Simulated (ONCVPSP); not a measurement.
# Lutetium: generating and testing an ONCV potential

Task: generate the file, and judge it by its errors in other configurations, its logarithmic derivatives, its ghosts and its cutoff.

Program: ONCVPSP 4.0.1. Reference atom: PBEsol, scalar-relativistic, spherical and spin-unpolarised. All values are calculated.

### 1 Settings

The settings as typed:

```
element                 : lutetium (Lu, Z = 71)
type                    : optimised norm-conserving Vanderbilt (ONCV)
frozen core             : [Kr] 4d10
valence charge          : 25
reference configuration : 4f13 5s2 5p6 5d2 6s2
partial waves           : 5s+6s: rc 1.85 bohr, ncon 4, nbas 8, qcut 7.2 1/bohr, 2 projectors; 5p: rc 2.00 bohr, ncon 4, nbas 9, qcut 7.7 1/bohr, 2 projectors, debl 0.3 Ha; 5d: rc 2.90 bohr, ncon 5, nbas 10, qcut 5.5 1/bohr, 2 projectors, debl 3.9 Ha; 4f: rc 0.85 bohr, ncon 5, nbas 10, qcut 22.6 1/bohr, local
local potential         : the f channel
core correction         : Teter function fitted to the true core (icmod 2), fcfact 0.5
```

An earlier all-electron run gives the scale for the radii.

All-electron outer shells of the reference configuration (PBEsol, scalar-relativistic, ld1.x):

```tsv
shell	level (eV)	outermost node (bohr)	outermost maximum (bohr)
4d	-199.88	0.23	0.48
5s	-65.20	0.57	1.04
5p	-34.88	0.61	1.18
4f	-16.81	–	0.47
6s	-5.03	1.39	2.93
5d	-2.83	0.68	1.71
6p	-1.36	1.68	4.05
```

### 2 Generation

Lu.dat

```
# ATOM AND REFERENCE CONFIGURATION
# atsym  z   nc   nv     iexc    psfile
  Lu 71.00    9    5  -116133      upf
#
#   n    l    f
    1    0    2.00
    2    0    2.00
    2    1    6.00
    3    0    2.00
    3    1    6.00
    3    2   10.00
    4    0    2.00
    4    1    6.00
    4    2   10.00
    4    3   13.00
    5    0    2.00
    5    1    6.00
    5    2    2.00
    6    0    2.00
#
# PSEUDOPOTENTIAL AND OPTIMIZATION
# lmax
    3
#
#   l,   rc,      ep,       ncon, nbas, qcut
    0    1.85    0.00    4    8    7.20
    1    2.00    0.00    4    9    7.70
    2    2.90    0.00    5   10    5.50
    3    0.85    0.00    5   10   22.60
#
# LOCAL POTENTIAL
# lloc, lpopt,  rc(5),   dvloc0
    3    5    0.85    0.00
#
# VANDERBILT-KLEINMAN-BYLANDER PROJECTORs
# l, nproj, debl
    0    2    0.80
    1    2    0.30
    2    2    3.90
    3    0    2.00
#
# MODEL CORE CHARGE
# icmod, fcfact, rcfact
    2    0.50    0.90
#
# LOG DERIVATIVE ANALYSIS
# epsh1, epsh2, depsh
   -4.00    5.00    0.02
#
# OUTPUT GRID
# rlmax, drl
    6.00    0.01
#
# TEST CONFIGURATIONS
# ncnf
    4
# nvcnf
#   n    l    f
    5
    4    3   14.00
    5    0    2.00
    5    1    6.00
    5    2    1.00
    6    0    2.00
#
    5
    4    3   14.00
    5    0    2.00
    5    1    6.00
    5    2    1.00
    6    0    1.00
#
    5
    4    3   14.00
    5    0    2.00
    5    1    6.00
    5    2    1.00
    6    0    0.00
#
    6
    4    3   14.00
    5    0    2.00
    5    1    6.00
    5    2    1.00
    6    0    0.00
    6    1    2.00
#
```

Command:

```console
oncvpsp.x < Lu.dat > Lu.out
```

Output in Lu.out (without the consistency checks and plot data):

```text
ONCVPSP  (Optimized Norm-Conservinng Vanderbilt PSeudopotential)
scalar-relativistic version 4.0.1

#   n    l    f        energy (Ha)
    1    0    2.00    -2.3236546E+03
    2    0    2.00    -3.9580187E+02
    2    1    6.00    -3.4825300E+02
    3    0    2.00    -8.9953332E+01
    3    1    6.00    -7.5687949E+01
    3    2   10.00    -5.8559431E+01
    4    0    2.00    -1.8145328E+01
    4    1    6.00    -1.3457735E+01
    4    2   10.00    -7.3454359E+00
    4    3   13.00    -6.1771293E-01
    5    0    2.00    -2.3960441E+00
    5    1    6.00    -1.2818174E+00
    5    2    2.00    -1.0394319E-01
    6    0    2.00    -1.8493708E-01

Reference configufation results
  iterations    34
  all-electron total energy (Ha)   -1.45584812D+04

Begin loop to  construct optimized pseudo wave functions
and semi-local pseudopoentials for all angular momenta

Calculating optimized projector #   1

 for l=   0

    Fraction of norm inside rc  0.950250
    Optimizing pswf for qcut=   7.20 a_B^-1,  ecut=  25.94 Ha
    Residual kinetic energy error=  5.05D-07 Ha

    Energy error per electron        Cutoff
         Ha          eV             Ha
         0.01000     0.27211       13.08
         0.00100     0.02721       17.31
         0.00010     0.00272       20.48
         0.00001     0.00027       22.86

Calculating optimized projector #   2

 for l=   0

    Fraction of norm inside rc  0.059295
    Optimizing pswf for qcut=   7.20 a_B^-1,  ecut=  25.94 Ha
    Residual kinetic energy error=  6.24D-07 Ha

    Energy error per electron        Cutoff
         Ha          eV             Ha
         0.01000     0.27211        9.98
         0.00100     0.02721       15.71
         0.00010     0.00272       19.60
         0.00001     0.00027       22.64

WARNING wellstate: negative energy specified for n= 6 l=  1
WARNING scattering state with energy  0.25000000
WARNING will be used for the first projector

   Wellstate for l =  1  n =  6
     eigenvalue =   0.2500
     asymptotic potential =   0.7500
     half-point radius =  3.7437

Calculating optimized projector #   1

 for l=   1

    Fraction of norm inside rc  0.902402
    Optimizing pswf for qcut=   7.71 a_B^-1,  ecut=  29.69 Ha
    Residual kinetic energy error=  2.54D-08 Ha

    Energy error per electron        Cutoff
         Ha          eV             Ha
         0.01000     0.27211        7.16
         0.00100     0.02721       13.68
         0.00010     0.00272       19.64
         0.00001     0.00027       23.25

Calculating optimized projector #   2

 for l=   1

    Fraction of norm inside rc  0.106706
    Optimizing pswf for qcut=   7.71 a_B^-1,  ecut=  29.69 Ha
    Residual kinetic energy error=  8.30D-08 Ha

    Energy error per electron        Cutoff
         Ha          eV             Ha
         0.01000     0.27211        6.49
         0.00100     0.02721       13.04
         0.00010     0.00272       19.88
         0.00001     0.00027       23.91

   Wellstate for l =  2  n =  9
     eigenvalue =   3.7961
     asymptotic potential =   4.2961
     half-point radius =  5.0772

Calculating optimized projector #   1

 for l=   2

    Fraction of norm inside rc  0.708206
    Optimizing pswf for qcut=   5.50 a_B^-1,  ecut=  15.15 Ha
    Residual kinetic energy error=  4.29D-07 Ha

    Energy error per electron        Cutoff
         Ha          eV             Ha
         0.01000     0.27211        7.44
         0.00100     0.02721        9.91
         0.00010     0.00272       11.78
         0.00001     0.00027       13.31

Calculating optimized projector #   2

 for l=   2

    Fraction of norm inside rc  0.155207
    Optimizing pswf for qcut=   5.50 a_B^-1,  ecut=  15.15 Ha
    Residual kinetic energy error=  5.42D-05 Ha

    Energy error per electron        Cutoff
         Ha          eV             Ha
         0.01000     0.27211       10.74
         0.00100     0.02721       13.08
         0.00010     0.00272       14.70
         0.00001     0.00027       36.31

Calculating optimized projector #   1

 for l=   3

    Fraction of norm inside rc  0.749249
    Optimizing pswf for qcut=  22.59 a_B^-1,  ecut= 255.05 Ha
    Residual kinetic energy error=  2.51D-06 Ha

    Energy error per electron        Cutoff
         Ha          eV             Ha
         0.01000     0.27211      182.43
         0.00100     0.02721      208.14
         0.00010     0.00272      227.88
         0.00001     0.00027      243.74

Construct Vanderbilt / Kleinmman-Bylander projectors

B matrix Hermiticity error, ll=   0
   1   2    2.4344E-04

  Orthonormal projector coefficients  3.9751E+01  2.2867E+00

B matrix Hermiticity error, ll=   1
   1   2    1.8894E-04

  Orthonormal projector coefficients  2.7337E+01  9.6606E-01

B matrix Hermiticity error, ll=   2
   1   2   -1.6562E-04

  Orthonormal projector coefficients -1.0418E+01  6.0235E+00

Model core correction analysis
  based on d2Exc/dn_idn_j

d2excae - all-electron derivatives

   -2.243922D-02   -1.176228D-02   -8.525191D-03   -2.622602D-03
   -9.317334D-04
   -1.176211D-02   -2.665663D-02   -2.337842D-02   -8.619376D-03
   -1.574223D-03
   -8.525063D-03   -2.337841D-02   -2.380061D-02   -1.237094D-02
   -2.857359D-03
   -2.622553D-03   -8.619361D-03   -1.237085D-02   -1.785737D-02
   -1.567720D-02
   -9.317057D-04   -1.574164D-03   -2.857118D-03   -1.567329D-02
   -2.502192D-02

d2excps - pseudofunction derivatives with no core correction

   -4.454023D-02   -1.816675D-02   -1.178123D-02   -2.682414D-03
   -1.460494D-03
   -1.816672D-02   -2.624469D-02   -2.341615D-02   -8.677294D-03
   -1.596360D-03
   -1.178118D-02   -2.341613D-02   -2.380548D-02   -1.248130D-02
   -2.910811D-03
   -2.682370D-03   -8.677264D-03   -1.248119D-02   -1.824447D-02
   -1.571463D-02
   -1.460483D-03   -1.596305D-03   -2.910569D-03   -1.571073D-02
   -2.502345D-02

rms 2nd derivative error    4.868776E-03

amplitude prefactor, scale prefactor
    9.2040    1.2112

d2excps - pseudofunction derivatives with core correction

   -2.759479D-02   -1.375856D-02   -9.657061D-03   -2.510281D-03
   -1.067393D-03
   -1.375843D-02   -2.399715D-02   -2.214773D-02   -8.578340D-03
   -1.396315D-03
   -9.656944D-03   -2.214768D-02   -2.311496D-02   -1.244589D-02
   -2.793187D-03
   -2.510230D-03   -8.578305D-03   -1.244577D-02   -1.825628D-02
   -1.570160D-02
   -1.067367D-03   -1.396248D-03   -2.792944D-03   -1.569770D-02
   -2.500671D-02

rms 2nd derivative error    1.385549E-03

Pseudoatom total energy -273.911745

Diagnostic tests using Vanderbilt-Kleinman-Bylander pseudopotentials
  1 or more projectors used as specified by nproj input data

   l    rcore       rmatch      e in        delta e   norm test  slope test

   0   1.8607902   1.9172879  -2.3960441  -0.0000001   1.0001496   1.0001404
   0   1.8607902   1.9172879  -0.1849371   0.0000022   1.0000410   1.0000395

   1   2.0112737   2.0723403  -1.2818174  -0.0000004   1.0001265   1.0001304
   1   2.0112737   2.0723403   0.2500000   0.0000107   1.0002504   1.0002504

   2   2.9143786   3.0028655  -0.1039432  -0.0000004   1.0000203   1.0000209
   2   2.9143786   3.0028655   3.7960568   0.0000438   0.9999963   0.9999963

   3   0.8549878   0.8809471  -0.6177129   0.0000501   1.0000156   0.9999581

 Testing for bound ghosts
   n   l    E NL Schr. Eq   E Basis Diag.   E Cutoff

       0                      -44.488445     76.40  WARNING - GHOST(-)
   1   0       -2.396044       -2.392522     76.40
   2   0       -0.184935       -0.142098     76.40

       1                      -23.501739     98.03  WARNING - GHOST(-)
   2   1       -1.281818       -1.281005     98.03

       2                      -24.825413     65.26  WARNING - GHOST(-)
   3   2       -0.103944       -0.103118     65.26

 Testing for highly-localized positive-energy ghosts
       l    <radius>/rc     E Basis Diag.   E Cutoff

       0        0.663699        0.588237     76.40  WARNING - GHOST(+)

Test configuration 0

   n   l     f        eae           eps        diff
   1   0  2.0000-2323.65459858
   2   0  2.0000 -395.80186606
   2   1  6.0000 -348.25300385
   3   0  2.0000  -89.95333151
   3   1  6.0000  -75.68794869
   3   2 10.0000  -58.55943079
   4   0  2.0000  -18.14532833
   4   1  6.0000  -13.45773510
   4   2 10.0000   -7.34543588
   4   3 13.0000   -0.61771293   -0.61766284    5.01D-05
   5   0  2.0000   -2.39604411   -2.39604424   -1.30D-07
   5   1  6.0000   -1.28181736   -1.28181781   -4.45D-07
   5   2  2.0000   -0.10394319   -0.10394363   -4.38D-07
   6   0  2.0000   -0.18493708   -0.18493486    2.23D-06

    Total energies and differences
      AE_ref= -1.45584812D+04  AE_tst= -1.45584812D+04  dif=  0.00D+00
      PS_ref= -2.73911745D+02  PS_tst= -2.73911745D+02  dif= -5.68D-14
      PSP excitation error=  5.68D-14

Test configuration 1

   n   l     f        eae           eps        diff
   1   0  2.0000-2323.37821153
   2   0  2.0000 -395.50421633
   2   1  6.0000 -347.95844999
   3   0  2.0000  -89.62158821
   3   1  6.0000  -75.35679894
   3   2 10.0000  -58.23165170
   4   0  2.0000  -17.83003700
   4   1  6.0000  -13.14935638
   4   2 10.0000   -7.04716163
   4   3 14.0000   -0.35470226   -0.34612204    8.58D-03
   5   0  2.0000   -2.24485892   -2.23683887    8.02D-03
   5   1  6.0000   -1.16418454   -1.16211429    2.07D-03
   5   2  1.0000   -0.06496523   -0.06699921   -2.03D-03
   6   0  2.0000   -0.17183639   -0.17093586    9.01D-04

    Total energies and differences
      AE_ref= -1.45584812D+04  AE_tst= -1.45588829D+04  dif= -4.02D-01
      PS_ref= -2.73911745D+02  PS_tst= -2.74305528D+02  dif= -3.94D-01
      PSP excitation error= -7.88D-03

Test configuration 2

   n   l     f        eae           eps        diff
   1   0  2.0000-2323.62724347
   2   0  2.0000 -395.75189771
   2   1  6.0000 -348.20620746
   3   0  2.0000  -89.86888019
   3   1  6.0000  -75.60409935
   3   2 10.0000  -58.47893326
   4   0  2.0000  -18.07745598
   4   1  6.0000  -13.39680415
   4   2 10.0000   -7.29459369
   4   3 14.0000   -0.60206808   -0.59447862    7.59D-03
   5   0  2.0000   -2.49260225   -2.48511319    7.49D-03
   5   1  6.0000   -1.41190637   -1.41020830    1.70D-03
   5   2  1.0000   -0.29042168   -0.29324730   -2.83D-03
   6   0  1.0000   -0.37586691   -0.37496055    9.06D-04

    Total energies and differences
      AE_ref= -1.45584812D+04  AE_tst= -1.45586113D+04  dif= -1.30D-01
      PS_ref= -2.73911745D+02  PS_tst= -2.74034710D+02  dif= -1.23D-01
      PSP excitation error= -7.10D-03

Test configuration 3

   n   l     f        eae           eps        diff
   1   0  2.0000-2323.92213374
   2   0  2.0000 -396.04477677
   2   1  6.0000 -348.49921769
   3   0  2.0000  -90.16069655
   3   1  6.0000  -75.89593389
   3   2 10.0000  -58.77080778
   4   0  2.0000  -18.36963001
   4   1  6.0000  -13.68909105
   4   2 10.0000   -7.58696013
   4   3 14.0000   -0.89430801   -0.88750031    6.81D-03
   5   0  2.0000   -2.78577317   -2.77853027    7.24D-03
   5   1  6.0000   -1.70358191   -1.70200849    1.57D-03
   5   2  1.0000   -0.55172754   -0.55520904   -3.48D-03

    Total energies and differences
      AE_ref= -1.45584812D+04  AE_tst= -1.45581254D+04  dif=  3.56D-01
      PS_ref= -2.73911745D+02  PS_tst= -2.73549610D+02  dif=  3.62D-01
      PSP excitation error= -6.32D-03

Test configuration 4

   n   l     f        eae           eps        diff
   1   0  2.0000-2323.48370372
   2   0  2.0000 -395.60844979
   2   1  6.0000 -348.06269190
   3   0  2.0000  -89.72539644
   3   1  6.0000  -75.46060735
   3   2 10.0000  -58.33547423
   4   0  2.0000  -17.93425028
   4   1  6.0000  -13.25364313
   4   2 10.0000   -7.15149654
   4   3 14.0000   -0.45908491   -0.45147811    7.61D-03
   5   0  2.0000   -2.35066301   -2.34287564    7.79D-03
   5   1  6.0000   -1.26886112   -1.26691727    1.94D-03
   5   2  1.0000   -0.14231337   -0.14507682   -2.76D-03
   6   1  2.0000   -0.09265538   -0.09242876    2.27D-04

    Total energies and differences
      AE_ref= -1.45584812D+04  AE_tst= -1.45586229D+04  dif= -1.42D-01
      PS_ref= -2.73911745D+02  PS_tst= -2.74046589D+02  dif= -1.35D-01
      PSP excitation error= -6.87D-03
```

It took 8.1 s on 1 thread, shared host.

The projector energies used in the p channel were -1.282, 0.250 Ha; the program set a typed value aside.

All-electron and pseudo partial waves u(r) = r·R(r), from the program's wave files:

| r (bohr) | 5d AE | 5d PS |
| --- | --- | --- |
| 0.145 | 0.1656 | 0.0024 |
| 0.290 | -0.1553 | 0.0184 |
| 0.435 | -0.2715 | 0.0573 |
| 0.580 | -0.1403 | 0.1226 |
| 0.725 | 0.0672 | 0.2113 |
| 0.870 | 0.2613 | 0.3142 |
| 1.015 | 0.4141 | 0.4189 |
| 1.160 | 0.5231 | 0.5133 |
| 1.305 | 0.5945 | 0.5883 |
| 1.450 | 0.6363 | 0.6391 |
| 1.595 | 0.6559 | 0.6658 |
| 1.740 | 0.6596 | 0.6720 |
| 1.885 | 0.6521 | 0.6630 |
| 2.030 | 0.6371 | 0.6445 |
| 2.175 | 0.6172 | 0.6211 |
| 2.320 | 0.5943 | 0.5958 |
| 2.465 | 0.5697 | 0.5701 |
| 2.610 | 0.5443 | 0.5444 |
| 2.755 | 0.5187 | 0.5187 |
| 2.900 | 0.4932 | 0.4932 |
| 3.045 | 0.4680 | 0.4680 |
| 3.190 | 0.4434 | 0.4434 |
| 3.335 | 0.4195 | 0.4195 |
| 3.480 | 0.3964 | 0.3964 |
| 3.625 | 0.3740 | 0.3740 |
| 3.770 | 0.3526 | 0.3526 |

Densities times 4π (e/bohr³); a dash where the program caps the true core:

| r (bohr) | pseudo valence | true core | model core |
| --- | --- | --- | --- |
| 0.145 | 7.398 | – | 278.7 |
| 0.435 | 127 | 245.7 | 136.6 |
| 0.725 | 32.65 | 32.55 | 29.2 |
| 1.015 | 12.95 | 2.391 | 1.805 |
| 1.305 | 5.953 | 0.1718 | 0.0002684 |
| 1.595 | 2.595 | 0.01299 | 0.002343 |
| 1.885 | 1.129 | 0.001034 | 0.0002736 |
| 2.175 | 0.5495 | 8.565e-05 | 1.009e-06 |
| 2.465 | 0.3128 | 7.296e-06 | 1.818e-05 |
| 2.755 | 0.2016 | 6.402e-07 | 0 |
| 3.045 | 0.1388 | 1e-07 | 0 |
| 3.335 | 0.09807 | 0 | 0 |
| 3.625 | 0.06963 | 0 | 0 |

### 3 The configuration tests of the same run

Energies count from the reference configuration 4f13 5s2 5p6 5d2 6s2; the error is all-electron less pseudo.

| valence configuration | charge | ΔE all-electron (eV) | error AE − PS (meV) |
| --- | --- | --- | --- |
| 4f14 5s2 5p6 5d1 6s2 | 0 | -10.930 | -214 |
| 4f14 5s2 5p6 5d1 6s1 | +1 | -3.539 | -193 |
| 4f14 5s2 5p6 5d1 6s0 | +2 | 9.682 | -172 |
| 4f14 5s2 5p6 5d1 6s0 6p2 | 0 | -3.856 | -187 |

### 4 Does it scatter like the atom?

Taken from the files of the generation run. The phase is arctan(r·R′/R) of the radial function R, unwrapped, with energies in Ha. A pole is an energy at which the radial function vanishes at the test radius. The pseudo phase is shifted by a multiple of π to meet the all-electron one at the reference energy. Levels narrower than the energy grid can be missing from the poles. The last column is the largest difference on the grid between −0.5 and +0.5 Ha.

```tsv
channel	radius (bohr)	reference (Ha)	poles AE	poles PS	window around the reference with phases within 0.05 rad (Ha)	largest difference near zero (rad)
s	1.88	-0.18	-2.06	-2.06, 0.60	below 0.5	0.004
p	2.04	-1.28	-0.86	-0.86	the whole range	0.000
d	2.95	-0.10	0.16, 2.65	0.16, 2.65	the whole range	0.001
f	0.87	-0.62	1.81	1.98	below 4.4	0.004
```

Phases (rad) along the scan:

| E (Ha) | s AE | s PS | d AE | d PS |
| --- | --- | --- | --- | --- |
| -3.98 | 1.214 | 1.214 | 1.433 | 1.433 |
| -3.50 | 1.097 | 1.097 | 1.422 | 1.422 |
| -3.02 | 0.666 | 0.665 | 1.409 | 1.409 |
| -2.54 | -1.114 | -1.114 | 1.391 | 1.391 |
| -2.06 | -1.569 | -1.569 | 1.366 | 1.366 |
| -1.58 | -1.710 | -1.710 | 1.327 | 1.327 |
| -1.10 | -1.806 | -1.806 | 1.255 | 1.255 |
| -0.62 | -1.909 | -1.909 | 1.042 | 1.043 |
| -0.14 | -2.058 | -2.058 | -0.977 | -0.977 |
| 0.34 | -2.337 | -2.341 | -1.714 | -1.712 |
| 0.82 | -2.953 | -6.059 | -2.272 | -2.259 |
| 1.30 | -3.764 | -6.882 | -4.158 | -4.145 |
| 1.78 | -4.192 | -7.321 | -4.537 | -4.534 |
| 2.26 | -4.388 | -7.521 | -4.654 | -4.652 |
| 2.74 | -4.494 | -7.630 | -4.725 | -4.724 |
| 3.22 | -4.562 | -7.698 | -4.795 | -4.794 |
| 3.70 | -4.610 | -7.746 | -4.910 | -4.910 |
| 4.18 | -4.646 | -7.783 | -5.422 | -5.418 |
| 4.66 | -4.676 | -7.813 | -7.420 | -7.414 |

### 5 Convergence and ghost test

Read off the output, the cutoffs (Ha) at which the residual kinetic energy of the hardest occupied pseudo-wave falls to 1 and 0.1 mHa per electron: 208 Ha and 228 Ha.

The program's own ghost test: GHOST(-) flagged for s at -1210.6 eV, p at -639.5 eV, d at -675.5 eV; GHOST(+) flagged for s at 16.0 eV.

Cutoff (Ha) at which the first wave of each channel reaches a given error (Ha per electron):

| error | s | p | d | f |
| --- | --- | --- | --- | --- |
| 1.0e-02 | 13.1 | 7.2 | 7.4 | 182.4 |
| 3.2e-03 | 15.5 | 8.6 | 8.7 | 196.0 |
| 1.0e-03 | 17.3 | 13.7 | 9.9 | 208.1 |
| 3.2e-04 | 18.9 | 17.3 | 10.9 | 218.9 |
| 1.0e-04 | 20.5 | 19.6 | 11.8 | 227.9 |
| 3.2e-05 | 21.8 | 21.6 | 12.7 | 236.0 |
| 1.0e-05 | 22.9 | 23.2 | 13.3 | 243.7 |

### 6 Results

| quantity | value |
| --- | --- |
| cutoffs for 1 and 0.1 mHa per electron, occupied waves | 208 Ha and 228 Ha |
| bound ghosts | s at -1210.59 eV, p at -639.51 eV, d at -675.53 eV |
| GHOST(+) flags | s at 16 eV |
| largest test error (AE − PS) | -214 meV, for 4f14 5s2 5p6 5d1 6s2 |
| largest phase difference near zero energy, channels read | 0.004 rad |
| rms error of d²Exc/dn², without and with the model core | 4.87 and 1.39 mHa |
| projector energies reset by the program | p: -1.282, 0.250 Ha |

What this shows: A bound ghost (s, p, d) makes it unfit for use: electrons can fall into a state that the atom doesn't have. The worst unpolarised test, 4f14 5s2 5p6 5d1 6s2, is off by 214 meV on 10.9 eV; by total energies transferability rates as poor. The potential is very hard: the looser tolerance needs 208 Ha. At the looser tolerance the 4f wave is the slowest; 5s needs 17 Ha. Near zero energy the phases of the channels with partial waves agree within 0.004 rad. The pseudo curves have a pole with no partner nearby in the atom's: s at 0.60 Ha. At positive energy that is a spurious or a displaced resonance. The program also flags highly localised states, GHOST(+) (s). All of this concerns the isolated atom, not yet a solid.
